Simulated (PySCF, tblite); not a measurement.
# C₇H₆N₂SSe: excited states

Aim: compute the excited states of C₇H₆N₂SSe (`CSc1cccc2nn[se]c12`).

Computed with tblite 0.8.0 and PySCF 2.14.0 and routines of our own; the level stands in each step. Atoms count from 0.

## 1. The starting structure

17 atoms, charge 0, multiplicity 1; geometry from: force field or distance geometry start.

## 2. Optimising the geometry with GFN2-xTB

Job settings and geometry (Å):

```
{"job": {"kind": "relax", "xc": "GFN2-xTB", "basis": "xTB"}, "charge": 0, "multiplicity": 1}
C      3.201800    -0.144200    -0.197400
S      1.898400     1.125800    -0.040600
C      0.341800     0.295700     0.214800
C      0.199500    -1.064200     0.245800
C     -1.070000    -1.569100     0.454600
C     -2.190600    -0.777600     0.593200
C     -2.053400     0.626700     0.548800
N     -2.980500     1.532600     0.676700
N     -2.759200     2.759500     0.619900
Se    -0.901500     2.950300     0.348800
C     -0.790200     1.086800     0.358800
H      3.054900    -0.971900     0.563200
H      3.158200    -0.560100    -1.201800
H      4.199900     0.304300     0.065000
H      1.058300    -1.711300     0.142400
H     -1.219400    -2.634100     0.499300
H     -3.155100    -1.237300     0.748000
```

On the command line:

```
> OMP_NUM_THREADS=1 python excited_run.py task.json out
```

This one command runs all jobs of the session in turn.

The log of the run:

```text
step      E/eV     max force
  0    -823.48348    3.585
  1    -823.80009    1.827
  2    -823.87591    0.672
  3    -823.90090    0.411
  4    -823.91940    0.364
  5    -823.92975    0.299
  6    -823.93721    0.197
  7    -823.94003    0.112
  8    -823.94150    0.107
  9    -823.94273    0.095
 10    -823.94392    0.087
 11    -823.94478    0.073
 12    -823.94545    0.052
 13    -823.94612    0.081
 14    -823.94690    0.086
 15    -823.94771    0.083
 16    -823.94861    0.101
 17    -823.94981    0.113
 18    -823.95153    0.161
 19    -823.95366    0.181
 20    -823.95556    0.125
 21    -823.95680    0.103
 22    -823.95769    0.105
 23    -823.95870    0.095
 24    -823.95979    0.083
 25    -823.96079    0.087
 26    -823.96170    0.076
 27    -823.96262    0.088
 28    -823.96361    0.105
 29    -823.96463    0.098
 30    -823.96565    0.086
 31    -823.96660    0.076
 32    -823.96737    0.059
 33    -823.96787    0.049
 34    -823.96814    0.080
 35    -823.96852    0.065
 36    -823.96885    0.047
 37    -823.96912    0.037
 38    -823.96922    0.034
 39    -823.96934    0.027
 40    -823.96949    0.041
 41    -823.96971    0.049
 42    -823.96992    0.041
 43    -823.97011    0.037
 44    -823.97032    0.030
 45    -823.97054    0.037
 46    -823.97075    0.040
 47    -823.97094    0.039
 48    -823.97110    0.031
 49    -823.97125    0.029
 50    -823.97135    0.023
 51    -823.97140    0.013
 52    -823.97142    0.010
 53    -823.97144    0.011
 54    -823.97146    0.010
 55    -823.97147    0.006
```

Along the way: (not every step is listed)

| step | energy from step 0 (eV) | largest force (eV/Å) |
| --- | --- | --- |
| 0 | 0.0000 | 3.5849 |
| 1 | -0.3166 | 1.8268 |
| 2 | -0.3924 | 0.6721 |
| 3 | -0.4174 | 0.4109 |
| 4 | -0.4359 | 0.3643 |
| 5 | -0.4463 | 0.2991 |
| 6 | -0.4537 | 0.1974 |
| 7 | -0.4565 | 0.1117 |
| 8 | -0.4580 | 0.1070 |
| 12 | -0.4620 | 0.0524 |
| 16 | -0.4651 | 0.1014 |
| 20 | -0.4721 | 0.1249 |
| 24 | -0.4763 | 0.0830 |
| 28 | -0.4801 | 0.1048 |
| 32 | -0.4839 | 0.0587 |
| 36 | -0.4854 | 0.0472 |
| 40 | -0.4860 | 0.0410 |
| 44 | -0.4868 | 0.0300 |
| 48 | -0.4876 | 0.0310 |
| 50 | -0.4879 | 0.0227 |
| 51 | -0.4879 | 0.0129 |
| 52 | -0.4879 | 0.0103 |
| 53 | -0.4880 | 0.0111 |
| 54 | -0.4880 | 0.0097 |
| 55 | -0.4880 | 0.0057 |

Distances of close pairs at the start and the end, largest changes first:

```csv
bond,before (Å),after (Å),change (Å)
C6–C10,1.358,1.420,+0.063
C6–N7,1.303,1.354,+0.051
C0–H11,1.134,1.086,-0.048
C0–H13,1.125,1.086,-0.040
N8–Se9,1.887,1.864,-0.023
S1–C2,1.782,1.761,-0.022
N7–N8,1.248,1.231,-0.017
C2–C3,1.368,1.383,+0.015
```

The end geometry stands in the next job.

## 3. Harmonic vibrations with GFN2-xTB

Job settings and geometry (Å):

```
{"job": {"kind": "ir", "xc": "GFN2-xTB", "basis": "xTB"}, "charge": 0, "multiplicity": 1}
C      3.137820    -0.192448    -0.132334
S      1.940652     1.164569    -0.006698
C      0.393902     0.350434     0.206539
C      0.212850    -1.020212     0.228055
C     -1.054326    -1.581600     0.401784
C     -2.173664    -0.801166     0.560175
C     -2.018059     0.587310     0.543932
N     -3.010441     1.497144     0.687460
N     -2.715756     2.691530     0.650704
Se    -0.897677     3.015404     0.395213
C     -0.732491     1.164061     0.365705
H      3.120763    -0.787153     0.776313
H      2.923933    -0.797837    -1.008392
H      4.106783     0.284774    -0.241893
H      1.055839    -1.681400     0.108659
H     -1.141809    -2.657386     0.409461
H     -3.155319    -1.223994     0.694869
```

The log of the run:

```text
mode    cm-1     km/mol
  1      37.5      1.79
  2      94.1      4.26
  3     120.4      0.47
  4     178.1      2.34
  5     208.2      0.10
  6     226.6      0.83
  7     233.2      0.16
  8     297.1      2.37
  9     386.9     14.78
 10     415.4      4.45
 11     438.6      3.39
 12     474.9      0.07
 13     507.5      4.92
 14     541.3     12.75
 15     581.4      0.64
 16     672.0      0.01
 17     681.7      6.74
 18     729.9     17.04
 19     767.6     27.73
 20     783.3     29.57
 21     864.5      0.28
 22     912.7      0.07
 23     926.9     67.00
 24     936.3      0.86
 25     945.5      3.36
 26    1017.9     25.09
 27    1099.5      1.23
 28    1160.5      2.23
 29    1202.5      1.38
 30    1256.7     10.99
 31    1310.7      3.33
 32    1321.0     24.71
 33    1354.1     23.22
 34    1423.7      9.03
 35    1449.8     16.76
 36    1450.5      9.09
 37    1475.9    341.71
 38    1525.0     81.71
 39    1571.6     13.28
 40    3026.3      2.23
 41    3034.8      6.10
 42    3058.0      0.75
 43    3091.8     17.69
 44    3112.1     16.12
 45    3119.1     10.28
```

Which atoms move in the most intense modes:

```csv
cm⁻¹,km/mol,atoms
768,27.7,"N8 34 %, N7 24 %, C5 16 %"
783,29.6,"H14 33 %, H16 23 %, H15 21 %"
927,67.0,"C2 33 %, N7 24 %, C3 14 %, C10 12 %"
1018,25.1,"C10 54 %, C5 20 %, N7 10 %"
1321,24.7,"C6 29 %, C10 19 %, C4 15 %, H16 11 %"
1354,23.2,"C2 35 %, C5 22 %"
1476,341.7,"N7 42 %, N8 40 %"
1525,81.7,"C4 31 %, C6 22 %, C3 18 %"
```

## 4. Excited states: TDA LC-wPBE/def2-SVP

The job, as its differences from that of step 3:

```diff
@@ -1,2 +1,2 @@
-{"job": {"kind": "ir", "xc": "GFN2-xTB", "basis": "xTB"}, "charge": 0, "multiplicity": 1}
+{"job": {"kind": "states", "xc": "LC-wPBE", "basis": "def2-SVP", "tda": true, "soc": true, "nstates": 5, "ntriplets": 6, "nquad": 4}, "charge": 0, "multiplicity": 1}
 C      3.137820    -0.192448    -0.132334
```

Level: TDA LC-wPBE/def2-SVP excited states, vertical, gas phase, spin-orbit mean-field couplings.

The log of the run:

```text
coarse grid: 74984 points
cycle   1  E = -3178.0698369724  dE =  1.858e+00  |g| = 4.854e-01  |ddm| = 5.524e+00
cycle   2  E = -3178.1169766443  dE = -4.714e-02  |g| = 3.260e-01  |ddm| = 1.155e+00
cycle   3  E = -3178.1408634404  dE = -2.389e-02  |g| = 8.622e-02  |ddm| = 4.758e-01
cycle   4  E = -3178.1431210766  dE = -2.258e-03  |g| = 3.900e-02  |ddm| = 1.750e-01
cycle   5  E = -3178.1435312618  dE = -4.102e-04  |g| = 9.494e-03  |ddm| = 6.820e-02
cycle   6  E = -3178.1435861798  dE = -5.492e-05  |g| = 5.371e-03  |ddm| = 2.536e-02
cycle   7  E = -3178.1436051832  dE = -1.900e-05  |g| = 2.714e-03  |ddm| = 1.435e-02
cycle   8  E = -3178.1436138820  dE = -8.699e-06  |g| = 8.791e-04  |ddm| = 1.182e-02
final grid: 157496 points
cycle   9  E = -3178.1436962800  dE = -8.398e-07  |g| = 8.641e-04  |ddm| = 3.580e-03
cycle  10  E = -3178.1436965139  dE = -2.339e-07  |g| = 9.549e-04  |ddm| = 2.067e-03
cycle  11  E = -3178.1436967426  dE = -2.287e-07  |g| = 2.317e-04  |ddm| = 9.409e-04
cycle  12  E = -3178.1436968124  dE = -6.979e-08  |g| = 1.412e-04  |ddm| = 1.004e-03
cycle  13  E = -3178.1436968558  dE = -4.343e-08  |g| = 3.982e-05  |ddm| = 7.945e-04
cycle  14  E = -3178.1436968568  dE = -9.568e-10  |g| = 1.515e-05  |ddm| = 1.074e-04
converged SCF energy = -3178.1436968568

Singlet excitations
state   eV       nm        f     d(h-e)  d(exc)  Lambda  PR(NTO)  |dmu|/D   mu/D   main configurations
  1   3.5650   347.8   0.00317   0.558   2.586   0.514   1.010    1.579    3.393   H-1->L 0.89, H-1->L+3 0.10
  2   4.4756   277.0   0.06101   0.520   3.182   0.639   1.633    0.988    5.806   H->L 0.60, H-2->L 0.15, H-1->L+2 0.12
  3   4.8466   255.8   0.00031   0.589   2.861   0.548   1.056    1.498    6.014   H->L+2 0.54, H-2->L+2 0.20
  4   5.3581   231.4   0.08333   0.416   3.208   0.632   2.363    1.256    6.218   H-2->L 0.26, H-1->L+2 0.25, H->L 0.21
  5   5.6069   221.1   0.04732   0.631   3.139   0.695   2.130                     H->L+1 0.47, H-3->L 0.21

Triplet excitations (Tamm-Dancoff)
state   eV     d(h-e)  d(exc)  Lambda  PR(NTO)   main configurations
  1   2.6190   0.442   2.423   0.513   1.009   H-1->L 0.81, H-1->L+3 0.17
  2   3.3790   0.587   3.029   0.670   1.241   H->L 0.62, H-3->L 0.14, H->L+1 0.09
  3   3.6754   0.266   2.875   0.714   1.275   H-2->L 0.49, H->L 0.18, H->L+1 0.14
  4   4.3114   0.224   2.932   0.724   2.195   H->L+1 0.49, H-3->L 0.26, H-2->L 0.08
  5   4.3216   0.415   2.723   0.546   1.168   H->L+2 0.52, H-2->L+2 0.23
  6   4.3774   1.141   2.679   0.529   1.056   H-1->L+2 0.76, H-1->L+1 0.10
S1 - T1 = 0.9461 eV

Spin-orbit couplings |<S|Hso|T>| (cm-1)
             T1       T2       T3       T4       T5       T6
S0      231.823    3.770   12.782  188.143  699.355  247.401
S1        3.490  180.354  227.407   45.182   16.319  190.489
S2      333.006    0.750    1.480   80.243  295.967   12.474
S3        2.181   88.159  162.073   49.445   26.261  433.971
S4      230.994    1.941    3.333   75.089  277.910   22.480
S5      155.130    2.520    3.686   24.396   83.771   47.452
T1 sublevels (cm-1): 0.000 0.252 5.240   radiative rates (1/s): 0.742 105 5.81e+03
```

It took 65 s on 1 thread of Intel Xeon 6975P-C, shared host; peak memory 0.99 GiB.

From this job:

```csv
quantity,value
S1 less T1,0.95 eV
```

Orbitals, density, ELF and potential are computed afterwards from the orbital file.

Frontier orbitals at LC-wPBE/def2-SVP, with the share of their density that lies nearest to each atom:

```csv
orbital,energy (eV),lies on
HOMO,-8.75,"S1 34 %; Se9 15 %; C2, C5 about 12 % each"
LUMO,0.17,N8 26 %; N7 14 %; C3 12 %
```

ELF in a plane through or near 15 of the atoms.

Ten even steps from ' ' (0.00) to '@' (1.00):
```
                                                        
                                                        
                            ..::                        
                          **@@@@%%..                    
                          %%@@@@@@::  ..--              
                  ..==..  ==@@@@%%....%%@@##..          
                  **@@@@++--++..++++##@@@@@@++          
                  ==@@@@%%**%%::%%====@@@@%%::          
            ..::..  ##%%--::**--++==::++::              
          ..==##++::  ::##%%++  ::**##++..--==::        
      ..++##++##--**::++====**==##++++####@@@@##..      
      ##@@@@@@==%%%%::##%%==@@----%%++%%==##@@**..      
      ##@@@@@@--**..==..**::++==**==  ++%%++::          
        ####::  ==**::**++  ::**==::++**==##**..        
                ==%%@@%%--  ==::++##==##%%@@@@++        
                ::++##++..  ++--++**----**@@%%==        
                    ..    ..**%%****==    ::::          
                            --######::                  
                              ..::..                    
                                                        
```
The map spans 13.2 Å across and 10.9 Å up, centred on the molecule. Atoms in the plane (x, y in Å): C0 (-3.1, -0.4), S1 (-1.7, -1.5), C2 (-0.3, -0.4), C3 (-0.4, 1.0), C4 (0.7, 1.8), C5 (2.0, 1.2), C6 (2.1, -0.2), N7 (3.3, -0.9), N8 (3.2, -2.1), Se9 (1.5, -2.8), C10 (0.9, -1.0), H13 (-4.0, -1.0), H14 (-1.4, 1.5), H15 (0.6, 2.8), H16 (2.9, 1.8).

log10 of the density (e/Å³) in the same plane.

Values, 10 rows by 14 columns:
```
-4.0 -4.0 -4.0 -4.0 -4.0 -4.0 -4.0 -4.0 -4.0 -4.0 -4.0 -4.0 -4.0 -4.0
-4.0 -4.0 -4.0 -4.0 -4.0 -4.0 -3.4 -2.4 -2.5 -3.6 -4.0 -4.0 -4.0 -4.0
-4.0 -4.0 -4.0 -4.0 -3.6 -2.7 -2.1 -0.4 -0.7 -2.0 -2.1 -3.0 -4.0 -4.0
-4.0 -4.0 -4.0 -3.1 -2.3 -0.8 -0.6  0.1  0.1 -0.2 -0.2 -2.0 -3.9 -4.0
-4.0 -3.8 -2.4 -1.2 -1.1 -0.6  0.4  0.1 -0.1  0.3 -0.7 -2.1 -3.7 -4.0
-4.0 -2.8 -1.3  0.1  0.2 -0.6  0.2  0.2  0.0  1.1  0.2 -0.6 -2.4 -4.0
-4.0 -2.8 -1.2 -0.3 -0.2  2.2 -0.2 -0.3  0.2 -0.5  0.5 -0.6 -2.4 -4.0
-4.0 -4.0 -3.0 -2.4 -1.2 -0.5 -1.0 -0.7  1.9  0.0  0.3 -0.6 -2.5 -4.0
-4.0 -4.0 -4.0 -4.0 -2.6 -2.1 -2.2 -1.1 -0.1 -0.7 -1.5 -2.0 -3.7 -4.0
-4.0 -4.0 -4.0 -4.0 -4.0 -4.0 -3.7 -2.5 -2.0 -2.3 -3.2 -4.0 -4.0 -4.0
```
The map spans 13.2 Å across and 10.9 Å up, centred on the molecule. Atoms in the plane (x, y in Å): C0 (-3.1, -0.4), S1 (-1.7, -1.5), C2 (-0.3, -0.4), C3 (-0.4, 1.0), C4 (0.7, 1.8), C5 (2.0, 1.2), C6 (2.1, -0.2), N7 (3.3, -0.9), N8 (3.2, -2.1), Se9 (1.5, -2.8), C10 (0.9, -1.0), H13 (-4.0, -1.0), H14 (-1.4, 1.5), H15 (0.6, 2.8), H16 (2.9, 1.8).

On the surface of density 0.002 e/bohr³ the electrostatic potential runs from -1.59 V near N8 to 1.26 V near H14.

## 5. Results

| quantity | value |
| --- | --- |
| strongest single infrared mode (GFN2-xTB) | 1476 cm⁻¹, 342 km/mol |
| zero-point energy (GFN2-xTB) | 71.5 kcal/mol |
| S1 less T1 (step 4, TDA LC-wPBE/def2-SVP) | 0.95 eV |
| potential on the surface of density 0.002 e/bohr³, 1st and 99th percentile | -1.59 V and 1.26 V |

**Reading.** No mode is imaginary among the 45: a minimum at this level. The strongest single mode, at 1476 cm⁻¹, moves mainly N7 and N8. GFN2-xTB is a fitted tight-binding method: band positions and strengths are rough. Its intensities can rank the bands wrongly. Scalar relativity is left out for the heavy atoms. In step 4, the number of triplets below S1 is 2, and the largest singlet-triplet spin-orbit coupling is S0–T5, 699.36 cm⁻¹.
